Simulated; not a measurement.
**CH5AlOSSi: a relaxation**

Wanted: a converged relaxation for CH5AlOSSi, and a check of what comes out. The structure is shown as the input types it.


## (1) The system as given

Bond lengths: O1–Si2 1.700 Å, Si2–Al3 2.379 Å, Al3–C4 1.852 Å, Al3–S5 2.299 Å, C4–S5 1.755 Å, O1–H6 1.030 Å, Si2–H7 1.501 Å, Si2–H8 1.454 Å, C4–H9 1.072 Å, C4–H10 1.185 Å. Angles (14 of 17 angles, heavy atoms first): O1–Si2–Al3 111.4°, Si2–Al3–C4 143.7°, Si2–Al3–S5 149.3°, C4–Al3–S5 48.6°, Al3–C4–S5 79.1°, Al3–S5–C4 52.3°, O1–Si2–H7 108.1°, O1–Si2–H8 110.4°, Al3–Si2–H7 109.8°, Al3–Si2–H8 109.1°, Si2–O1–H6 103.3°, Al3–C4–H9 120.1°, Al3–C4–H10 114.7°, S5–C4–H9 114.4°.

Structure file:

```xyz
10

O     0.1615   -1.4129    2.1229
Si    1.1139   -1.2566    0.7235
Al    0.4327    0.6096   -0.5853
C    -1.0419    1.4699   -1.3023
S    -0.1142    2.8389   -0.7144
H    -0.7905   -1.5389    1.7494
H     2.5432   -1.0854    1.1499
H     1.0290   -2.4622   -0.0852
H    -1.2028    1.4662   -2.3621
H    -2.0479    1.3202   -0.6936
```

## (2) Input and run

input.yaml

```yaml
crystal:
  periodic: [false, false, false]
  atoms:
    - { symbol: O, position_ang: [0.1615, -1.4129, 2.1229] }
    - { symbol: Si, position_ang: [1.1139, -1.2566, 0.7235] }
    - { symbol: Al, position_ang: [0.4327, 0.6096, -0.5853] }
    - { symbol: C, position_ang: [-1.0419, 1.4699, -1.3023] }
    - { symbol: S, position_ang: [-0.1142, 2.8389, -0.7144] }
    - { symbol: H, position_ang: [-0.7905, -1.5389, 1.7494] }
    - { symbol: H, position_ang: [2.5432, -1.0854, 1.1499] }
    - { symbol: H, position_ang: [1.029, -2.4622, -0.0852] }
    - { symbol: H, position_ang: [-1.2028, 1.4662, -2.3621] }
    - { symbol: H, position_ang: [-2.0479, 1.3202, -0.6936] }
basis:
  gaussian: { orbitals: STO-3G }
hamiltonian:
  xc: bhlyp
relax:
  f_tol: 0.02
  max_steps: 40
```

Command:

```bash
dft run input.yaml --threads 1 --pin off --max-ram 2048MiB --backend cpu --events-out ev --progress --plain --runs-dir out
```

Output:

```text
Error: YAML parse error: error: line 17 column 7: hamiltonian.xc: unknown variant `bhlyp`, expected one of `lda`, `lda-pw`, `pw92`, `pbe`, `pbesol`, `rpbe`, `revpbe`, `blyp`, `pbe0`, `revpbe0`, `b3lyp`, `b3lyp5`, `hse06`, `wpbeh`, `hiss`, `lc_wpbe`, `cam_b3lyp`, `hf`, `r2scan`, `r2scanh`, `r2scan0`, `r2scan50`
  --> <input>:17:7
   |
15 |   gaussian: { orbitals: STO-3G }
16 | hamiltonian:
17 |   xc: bhlyp
   |       ^ hamiltonian.xc: unknown variant `bhlyp`, expected one of `lda`, `lda-pw`, `pw92`, `pbe`, `pbesol`, `rpbe`, `revpbe`, `blyp`, `pbe0`, `revpbe0`, `b3lyp`, `b3lyp5`, `hse06`, `wpbeh`, `hiss`, `lc_wpbe`, `cam_b3lyp`, `hf`, `r2scan`, `r2scanh`, `r2scan0`, `r2scan50`
18 | relax:
19 |   f_tol: 0.02
   |
```

Wall time 0.01 s (1 thread, shared host); peak memory 0.07 GiB.

## (3) Reading the log

The run ended at the input check. The line that matters: «line 17 column 7: hamiltonian.xc: unknown variant `bhlyp`, expected one of `lda`, `lda-pw`, `pw92`, `pbe`, `pbesol`, `rpbe`, `revpbe`, `blyp`, ...»

No functional of that name is defined in this program.

Fix: use a name that the program defines.

## (4) Summary of results

| quantity | value |
| --- | --- |
| ending | refused |
| cause | unknown functional or method |

**Reading.** No usable result came of this input.
